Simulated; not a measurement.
# 12 Cl2 in a periodic box: molecular dynamics, part 3 of 3

Purpose: to see how the packed molecules move, order and perhaps react. The start is relaxed first. Runs: 80 steps of 2 fs under a Langevin thermostat at 300 K; 120 steps of 2 fs under a Langevin thermostat at 300 K. The molecules were packed at random to 1.57 g/cm³.

DFT r2SCAN+D3(BJ), plane waves, PAW, scalar-relativistic, no spin polarisation. Earlier steps stand in the parts before.

## 8. Run 2

120 steps of 2 fs under a Langevin thermostat at 300 K, starting from the last frame of an earlier run, with new velocities.

input.yaml reads:

```yaml
accuracy: low
crystal:
  lattice:
    - [9.654894, 0.0, 0.0]
    - [0.0, 9.654894, 0.0]
    - [0.0, 0.0, 9.654894]
  atoms:
    - { symbol: Cl, position: [0.20019703, 0.54690543, 0.64266152] }
    - { symbol: Cl, position: [0.18281997, 0.34554014, 0.61288172] }
    - { symbol: Cl, position: [0.32336011, 0.31608712, 1.18530711] }
    - { symbol: Cl, position: [0.32729477, 0.31496216, 0.9835509] }
    - { symbol: Cl, position: [0.30399861, 0.8242593, 0.83656305] }
    - { symbol: Cl, position: [0.17549394, 0.9901313, 0.84409033] }
    - { symbol: Cl, position: [0.90825935, 0.74042143, 0.94446121] }
    - { symbol: Cl, position: [0.88249131, 0.78502061, 0.74684428] }
    - { symbol: Cl, position: [0.55007387, 0.37735264, 0.54704718] }
    - { symbol: Cl, position: [0.56044198, 0.5805452, 0.5288744] }
    - { symbol: Cl, position: [0.88925841, 0.65747207, 0.33755722] }
    - { symbol: Cl, position: [0.95120477, 0.45968724, 0.31325171] }
    - { symbol: Cl, position: [0.27833983, 0.98199314, 0.31613931] }
    - { symbol: Cl, position: [0.24077126, 0.79101293, 0.39881219] }
    - { symbol: Cl, position: [0.95718582, 0.13027978, 0.33234333] }
    - { symbol: Cl, position: [0.98206702, 0.07287562, 0.53064842] }
    - { symbol: Cl, position: [0.63108175, 0.88695348, 0.53065674] }
    - { symbol: Cl, position: [0.62039865, 0.87939701, 0.32615146] }
    - { symbol: Cl, position: [0.9340659, 0.41387779, 0.96908821] }
    - { symbol: Cl, position: [0.97526992, 0.21445102, 0.99467889] }
    - { symbol: Cl, position: [0.62166572, 0.05183766, 0.79251642] }
    - { symbol: Cl, position: [0.59748468, 0.08529994, 1.00458195] }
    - { symbol: Cl, position: [0.57861223, 0.63494775, 1.09544816] }
    - { symbol: Cl, position: [0.55277595, 0.6225772, 0.8871753] }
basis:
  ecutwfc: 500.0
kpoints:
  mp_grid: { grid: [1, 1, 1] }
hamiltonian:
  xc: r2scan
  dispersion: d3bj
scf:
  occupations: { method: fermi_dirac, width: 0.05 }
  lower_state_search: "off"
md:
  timestep: 2
  n_steps: 120
  ensemble: nvt_langevin
  temperature: 300.0
  initial_velocities: maxwell_boltzmann
  seed: 250016
  friction: 0.01
```

Launch:

```bash
$ dft run input.yaml --threads 2 --pin off --max-ram 5120MiB --backend cpu --events-out ev --progress --plain --runs-dir out
```

Output, shortened:

```text
Warning: md: disabling space-group detection — thermal motion breaks the input geometry's symmetry, so no spatial operation reduces the k-mesh or symmetrises the density; time reversal is kept, so that k and −k are solved as one point where they differ and the mesh holds both, and exact [...]
Warning: the engine holds no damping parameters fitted to this dispersion correction and functional, so the run takes those fitted to r2scan beside the three-body term, which d3bj leaves out (hamiltonian.dispersion, under Limitations)
settings of this run that can trade accuracy for cost: accuracy: low. Do not mix this run's numbers with those of runs without the same settings; the input reference describes each key
[...]
Warning: RAYON_NUM_THREADS=2 ignored (pool sized by the plan → 2); use --threads N
[...]
Bands: 108, of which v1, the nominal top of the filled ones, is band 84 counted from 1 (83 counted from 0)
Symmetry: 1 space group operations
k-points: 1
[...]
SCF iter   1: F=-26006.929502 eV  HF=-26006.927788 eV  |F-HF|=1.71e-3  |Δ(HF+E_count)|=         —  Δρ=4.91e-3  dr2=1.90e-1  dr2_τ=4.49e-1  ethr=1.77e-3  ⟨swp⟩=7.0  Hψ=503  notcnv=0  defer=5
[...]
md step     0: t =     0.00 fs  T =   287.5 K  F+E_penalty+E_count = -26006.99324300 eV  E_kin = 0.891894 eV  (9 SCF iters)
[...]
md step     1: t =     2.00 fs  T =   292.2 K  F+E_penalty+E_count = -26006.99128251 eV  E_kin = 0.906345 eV  (7 SCF iters)
[...]
md step     2: t =     4.00 fs  T =   281.8 K  F+E_penalty+E_count = -26006.98665476 eV  E_kin = 0.874255 eV  (7 SCF iters)
```

## 9. The log goes on: dynamics from the last frame of the run before

The log, continued, shortened:

```text
[... from here on, the SCF cycles and remarks between the steps are left out ...]
md step     3: t =     6.00 fs  T =   291.8 K  F+E_penalty+E_count = -26006.98192362 eV  E_kin = 0.905109 eV  (7 SCF iters)
[...]
md step    21: t =    42.00 fs  T =   289.1 K  F+E_penalty+E_count = -26006.94390244 eV  E_kin = 0.896708 eV  (5 SCF iters)
[...]
  atom   6  Cl    -0.30768015     0.23165710     0.14240790
  atom   7  Cl     0.00248899     0.02707863     1.05964892
  atom   8  Cl     0.07881545     0.18833954    -1.09950045
[...]
--- MD trajectory: 120 steps, t = 0.0 → 240.0 fs ---
  final state: T = 433.5 K   F+E_penalty+E_count = -26006.62015658 eV   E_kin = 1.344973 eV
settings of this run that can trade accuracy for cost: accuracy: low. Do not mix this run's numbers with those of runs without the same settings; the input reference describes each key
```

Run time: 29 min. Hardware: 2 threads of Arm Neoverse V1, shared host; peak memory 1.3 GiB.

## 10. What the atoms did

The trajectory, every 7 steps (energies from step 0); msd is the mean square displacement from the start, the centre of mass held:

| time (fs) | T (K) | potential energy change (meV/atom) | msd Cl (Å²) |
| --- | --- | --- | --- |
| 0.0 | 288 | 0.0 | 0.000 |
| 14.0 | 293 | -1.0 | 0.004 |
| 28.0 | 293 | -3.1 | 0.014 |
| 42.0 | 289 | 2.1 | 0.028 |
| 56.0 | 290 | -0.2 | 0.046 |
| 70.0 | 302 | 3.8 | 0.067 |
| 84.0 | 328 | 2.3 | 0.092 |
| 98.0 | 253 | 7.7 | 0.119 |
| 112.0 | 229 | 8.2 | 0.145 |
| 126.0 | 305 | 5.1 | 0.170 |
| 140.0 | 267 | 9.8 | 0.196 |
| 154.0 | 310 | 6.3 | 0.220 |
| 168.0 | 240 | 14.5 | 0.244 |
| 182.0 | 318 | 8.8 | 0.268 |
| 196.0 | 285 | 15.6 | 0.289 |
| 210.0 | 355 | 9.7 | 0.312 |
| 224.0 | 339 | 16.9 | 0.335 |
| 238.0 | 403 | 17.0 | 0.356 |
| 240.0 | 434 | 15.5 | 0.359 |

time (fs), T (K) and a bar:
```
      0.0        288 #########
     10.0        274 #######
     20.0        327 ###############
     32.0        293 ##########
     42.0        289 #########
     52.0        277 #######
     62.0        302 ###########
     74.0        275 #######
     84.0        328 ###############
     94.0        285 ########
    104.0        241 ##
    114.0        254 ####
    126.0        305 ###########
    136.0        277 #######
    146.0        299 ##########
    156.0        303 ###########
    166.0        227 
    178.0        328 ###############
    188.0        307 ############
    198.0        279 #######
    208.0        341 #################
    220.0        333 ###############
    230.0        342 #################
    240.0        434 ##############################
```

Pair distribution over the second half of the run:

| r (Å) | g Cl–Cl |
| --- | --- |
| 0.68 | 0.00 |
| 0.84 | 0.00 |
| 1.00 | 0.00 |
| 1.16 | 0.00 |
| 1.32 | 0.00 |
| 1.48 | 0.00 |
| 1.64 | 0.00 |
| 1.80 | 0.05 |
| 1.96 | 3.50 |
| 2.12 | 1.31 |
| 2.28 | 0.00 |
| 2.44 | 0.00 |
| 2.60 | 0.00 |
| 2.76 | 0.09 |
| 2.92 | 0.13 |
| 3.08 | 0.39 |
| 3.24 | 0.86 |
| 3.40 | 1.20 |
| 3.56 | 1.12 |
| 3.72 | 1.38 |
| 3.88 | 1.55 |
| 4.04 | 1.59 |
| 4.20 | 1.55 |
| 4.36 | 1.05 |
| 4.52 | 1.29 |
| 4.68 | 1.27 |

First peaks of g(r) (not always the tallest), and, where a minimum follows, the mean number of second-named atoms round a first-named one up to the next minimum:

| pair | peak (Å) | height | minimum (Å) | neighbours |
| --- | --- | --- | --- | --- |
| Cl–Cl | 2.04 | 3.5 | 2.28 | 1.0 |

## 11. Frames from the trajectory

Extended XYZ, with forces in eV/Å:

```xyz
24
Lattice="9.655 0.000 0.000 0.000 9.655 0.000 0.000 0.000 9.655" Properties=species:S:1:pos:R:3:forces:R:3 pbc="T T T" time_fs=60.0 T=308 dE=-0.0105
Cl    2.123    5.240    6.462    0.064    0.723    0.121
Cl    1.601    3.379    6.121   -0.241   -0.759   -0.094
Cl    2.987    3.136   11.375    0.005   -0.057    0.348
Cl    2.920    3.165    9.398    0.090    0.102   -0.282
Cl    2.991    8.230    7.989    0.113   -0.307    0.007
Cl    1.687    9.709    8.287   -0.069    0.172   -0.063
Cl    8.703    7.061    9.271    0.122   -0.092    0.539
Cl    8.426    7.649    7.414    0.140   -0.130   -0.644
Cl    5.158    3.565    5.285    0.086    0.655   -0.066
Cl    5.335    5.600    5.160    0.136   -0.717    0.108
Cl    8.770    6.664    3.365    0.063   -0.626   -0.181
Cl    9.185    4.681    3.212   -0.061    0.521    0.195
Cl    2.704    9.234    3.157   -0.041   -0.289   -0.027
Cl    2.502    7.370    3.893    0.131    0.381   -0.048
Cl    9.207    1.399    3.247    0.012   -0.035   -0.120
Cl    9.630    0.658    5.051   -0.056    0.049    0.202
Cl    5.897    8.595    5.025   -0.066   -0.068    0.141
Cl    6.165    8.531    3.054   -0.054    0.182   -0.131
Cl    9.037    3.889    9.275   -0.021   -0.054   -0.057
Cl    9.341    1.916    9.493   -0.140    0.085    0.069
Cl    6.143    0.324    7.788   -0.079    0.390    0.146
Cl    5.858    0.854    9.696   -0.061   -0.134   -0.053
Cl    5.462    6.088   10.566   -0.043    0.043    0.435
Cl    5.396    5.884    8.603   -0.032   -0.035   -0.543
24
Lattice="9.655 0.000 0.000 0.000 9.655 0.000 0.000 0.000 9.655" Properties=species:S:1:pos:R:3:forces:R:3 pbc="T T T" time_fs=120.0 T=287 dE=0.1344
Cl    2.015    5.270    6.604    0.004    0.362    0.010
Cl    1.420    3.406    6.277   -0.095   -0.356   -0.105
Cl    3.011    3.137   11.283    0.022   -0.048    0.180
Cl    2.779    3.345    9.320    0.024    0.005   -0.018
Cl    2.885    8.372    7.868    0.018   -0.159    0.031
Cl    1.595    9.858    8.282    0.097   -0.026   -0.115
Cl    8.572    6.912    9.406    0.148    0.214   -0.247
Cl    8.519    7.483    7.482    0.119   -0.240    0.072
Cl    5.161    3.538    5.246    0.043    0.611   -0.049
Cl    5.298    5.571    5.087    0.154   -0.687    0.107
Cl    8.800    6.999    3.433    0.037   -0.974   -0.090
Cl    9.211    4.990    3.465   -0.092    0.807    0.046
Cl    2.895    9.023    3.187   -0.250   -0.174   -0.072
Cl    2.512    7.183    3.888    0.142    0.320   -0.032
Cl    9.232    1.497    3.315    0.127   -0.119    0.198
Cl    9.705    0.710    5.105   -0.091    0.164   -0.098
Cl    5.828    8.624    5.033    0.204    0.061   -0.652
Cl    6.291    8.911    3.067   -0.227    0.012    0.671
Cl    8.832    3.759    9.230   -0.186    1.073    0.009
Cl    9.141    1.833    9.228    0.204   -0.968    0.067
Cl    6.170    0.368    7.752   -0.040    0.242    0.102
Cl    5.992    0.912    9.668   -0.235   -0.114   -0.014
Cl    5.625    6.013   10.634   -0.153   -0.022    0.425
Cl    5.274    5.835    8.697    0.024    0.017   -0.427
24
Lattice="9.655 0.000 0.000 0.000 9.655 0.000 0.000 0.000 9.655" Properties=species:S:1:pos:R:3:forces:R:3 pbc="T T T" time_fs=180.0 T=323 dE=0.2287
Cl    1.992    5.300    6.593   -0.149   -0.656   -0.042
Cl    1.479    3.326    6.455    0.167    0.716   -0.084
Cl    3.117    3.109   11.338    0.075   -0.064    0.417
Cl    2.708    3.320    9.413   -0.116   -0.038   -0.238
Cl    2.777    8.399    7.821    0.758   -0.999   -0.173
Cl    1.594    9.923    8.104   -0.660    0.757    0.144
Cl    8.433    6.910    9.435    0.167    0.132   -0.218
Cl    8.681    7.209    7.464   -0.060   -0.003    0.074
Cl    5.155    3.581    5.231    0.032    0.198   -0.016
Cl    5.370    5.575    5.056    0.152   -0.257    0.064
Cl    8.604    7.161    3.394    0.306   -0.731    0.000
Cl    9.420    5.302    3.598   -0.430    0.490   -0.085
Cl    2.785    8.880    3.090   -0.025    0.451   -0.262
Cl    2.584    7.043    3.780   -0.029   -0.174    0.143
Cl    9.171    1.458    3.285    0.232    0.056    0.081
Cl    9.600    0.772    5.118   -0.050    0.028   -0.018
Cl    5.878    8.816    5.029    0.104    0.218   -0.699
Cl    6.305    9.335    3.103   -0.193   -0.468    0.700
Cl    8.671    3.746    9.177   -0.169    0.744    0.067
Cl    9.014    1.812    9.204    0.267   -0.584    0.064
Cl    6.179    0.602    7.698   -0.098   -0.052    0.190
Cl    5.967    0.505    9.682   -0.238    0.155   -0.141
Cl    5.627    5.829   10.778    0.017    0.036    0.780
Cl    5.213    5.687    8.867   -0.061    0.046   -0.750
24
Lattice="9.655 0.000 0.000 0.000 9.655 0.000 0.000 0.000 9.655" Properties=species:S:1:pos:R:3:forces:R:3 pbc="T T T" time_fs=240.0 T=434 dE=0.3731
Cl    1.920    5.293    6.580    0.076   -0.994   -0.067
Cl    1.760    3.239    6.501    0.020    1.042    0.043
Cl    3.368    3.090   11.491    0.010   -0.100    0.294
Cl    2.780    2.986    9.595   -0.049    0.059   -0.167
Cl    2.526    8.344    7.810    0.448   -0.591   -0.097
Cl    1.450    9.984    8.036   -0.308    0.232    0.142
Cl    8.288    6.896    9.259    0.003    0.027    1.060
Cl    8.702    7.083    7.366    0.079    0.188   -1.099
Cl    5.200    3.622    5.281   -0.079   -0.464    0.023
Cl    5.663    5.535    5.105    0.122    0.457   -0.039
Cl    8.376    7.285    3.277    0.460   -0.735    0.047
Cl    9.369    5.506    3.523   -0.540    0.524   -0.117
Cl    2.594    8.994    3.054    0.023   -0.036   -0.060
Cl    2.711    7.080    3.615    0.089    0.208    0.015
Cl    9.399    1.457    3.429    0.010    0.310   -0.589
Cl    9.574    0.822    5.284    0.017   -0.256    0.484
Cl    5.785    8.929    4.999    0.146    0.200   -0.856
Cl    6.351    9.529    3.138   -0.262   -0.360    0.679
Cl    8.526    3.817    9.022   -0.007    0.085    0.106
Cl    8.967    1.869    9.126    0.100    0.043    0.134
Cl    6.269    0.684    7.677    0.007    0.194   -0.646
Cl    5.738    0.168    9.484   -0.299   -0.132    0.812
Cl    5.435    5.858   10.925    0.194    0.233    0.877
Cl    5.253    5.598    9.000   -0.260   -0.133   -0.979
```

Reading of run 2. Against a set 300 K the second half averages 309 K with a spread of 40 K (in equilibrium 24 atoms would scatter by about 50 K, over a far longer run). Over the second half Cl atoms stand 0.5 Å (root mean square) from where they began, and the farthest move is 1.2 Å.

## 12. Results

What follows sums up all 3 parts.

| quantity | value |
| --- | --- |
| relaxation of the start | 13 moves, 3.513 eV lower |
| run 1: length | 80 steps of 2 fs |
| run 1: temperature, first and last step | 288 and 297 K |
| run 1: temperature, second half | mean 260 K, from 179 to 331 K |
| run 1: potential energy, second half | +14 meV/atom from this run's first step |
| run 1: mean square displacement, second half | Cl 0.082 Å² |
| run 2: length | 120 steps of 2 fs |
| run 2: temperature, first and last step | 288 and 434 K |
| run 2: temperature, second half | mean 309 K, from 214 to 434 K |
| run 2: potential energy, second half | +12 meV/atom from this run's first step |
| run 2: mean square displacement, second half | Cl 0.262 Å² |

**Reading.** Mean temperatures of the second halves: 260 K, 309 K. In the last run: over the second half Cl atoms stand 0.5 Å (root mean square) from where they began, and the farthest move is 1.2 Å. A run of 240 fs with 24 atoms shows the motion but fixes no equilibrium value. The settings are cheap ones for dynamics (low accuracy level or one k-point).
